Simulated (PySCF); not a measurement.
# C8H8Cl2La (La(COT)(Cl)2-): the cost of one run

Program: PySCF 2.14.0. Level of theory: r2SCAN, La lcecp-1-SVP with ECP46, C def2-SVP, H def2-SVP, Cl def2-SVP; scalar-relativistic core potentials, no spin–orbit coupling. These are calculated values, not measurements.

3 further runs of the same task are left out: 2 for a known fault of the program, 1 that didn't finish.

## Step 1: The system as given

19 atoms, charge -1, spin multiplicity 1.

Bond lengths: La1–C2 2.680 Å, La1–C3 2.680 Å, La1–C4 2.680 Å, La1–C5 2.680 Å, La1–C6 2.680 Å, La1–C7 2.680 Å, La1–C8 2.680 Å, La1–C9 2.680 Å, La1–Cl18 2.716 Å, La1–Cl19 2.716 Å, C2–C3 1.416 Å, C2–C9 1.416 Å, C2–H10 1.091 Å, C3–C4 1.416 Å, C3–H11 1.091 Å, C4–C5 1.416 Å, C4–H12 1.091 Å, C5–C6 1.416 Å and more. Angles: C2–La1–C3 30.6°, C2–La1–C4 58.4°, C2–La1–C5 79.2°, C2–La1–C6 87.3°, C2–La1–C7 79.2°, C2–La1–C8 58.4°, C2–La1–C9 30.6°, C2–La1–Cl18 89.1°, C2–La1–Cl19 168.3°, C3–La1–C4 30.6°, C3–La1–C5 58.4°, C3–La1–C6 79.2°, C3–La1–C7 87.3°, C3–La1–C8 79.2°, C3–La1–C9 58.4°, C3–La1–Cl18 103.0°, C3–La1–Cl19 137.7°, C4–La1–C5 30.6° and more.

Coordinates:

```tsv
atom	x (Å)	y (Å)	z (Å)
La1	0.0000	0.0000	0.0000
C2	1.7870	0.4788	1.9390
C3	0.9250	1.6021	1.9390
C4	-0.4788	1.7870	1.9390
C5	-1.6021	0.9250	1.9390
C6	-1.7870	-0.4788	1.9390
C7	-0.9250	-1.6021	1.9390
C8	0.4788	-1.7870	1.9390
C9	1.6021	-0.9250	1.9390
H10	2.8398	0.7609	1.9890
H11	1.4700	2.5461	1.9890
H12	-0.7609	2.8398	1.9890
H13	-2.5461	1.4700	1.9890
H14	-2.8398	-0.7609	1.9890
H15	-1.4700	-2.5461	1.9890
H16	0.7609	-2.8398	1.9890
H17	2.5461	-1.4700	1.9890
Cl18	2.0250	0.0000	-1.8093
Cl19	-2.0250	0.0000	-1.8093
```

Formal oxidation states: La +3. Ligands: COT is cyclooctatetraene. The 4f shell is empty and lies in the core potential.

## Step 2: SCF at the start, singlet

Contents of run.py (the lines that set the calculation):

```python
mol = gto.M(atom='''
La     0.00000     0.00000     0.00000
C      1.78700     0.47880     1.93900
C      0.92500     1.60210     1.93900
C     -0.47880     1.78700     1.93900
C     -1.60210     0.92500     1.93900
C     -1.78700    -0.47880     1.93900
C     -0.92500    -1.60210     1.93900
C      0.47880    -1.78700     1.93900
C      1.60210    -0.92500     1.93900
H      2.83980     0.76090     1.98900
H      1.47000     2.54610     1.98900
H     -0.76090     2.83980     1.98900
H     -2.54610     1.47000     1.98900
H     -2.83980    -0.76090     1.98900
H     -1.47000    -2.54610     1.98900
H      0.76090    -2.83980     1.98900
H      2.54610    -1.47000     1.98900
Cl     2.02500     0.00000    -1.80930
Cl    -2.02500     0.00000    -1.80930''',
    basis={'La': 'lcecp-1-SVP', 'C': 'def2-SVP', 'H': 'def2-SVP', 'Cl': 'def2-SVP'},
    ecp={'La': 'lcecp-1-SVP'},
    charge=-1, spin=0)
mf = dft.RKS(mol, xc='R2SCAN')
mf.grids.atom_grid = (50, 194)  # f atoms: unpruned, at least (60, 302)
mf = mf.density_fit()  # fitting sets: La AutoAux, C def2-universal-JKFIT, H def2-universal-JKFIT, Cl def2-universal-JKFIT
mf.conv_tol = 1e-08; mf.max_cycle = 55
mf.kernel(dm0)  # dm0: free metal ions and neutral atoms
```

Run with:

```sh
> OMP_NUM_THREADS=4 python run.py
```

**Question.** How long does this run take on 4 threads of AMD EPYC 7R13 (Zen 3), shared host, and how much memory does it need?

About 19 s, with a peak of 1.5 GiB.
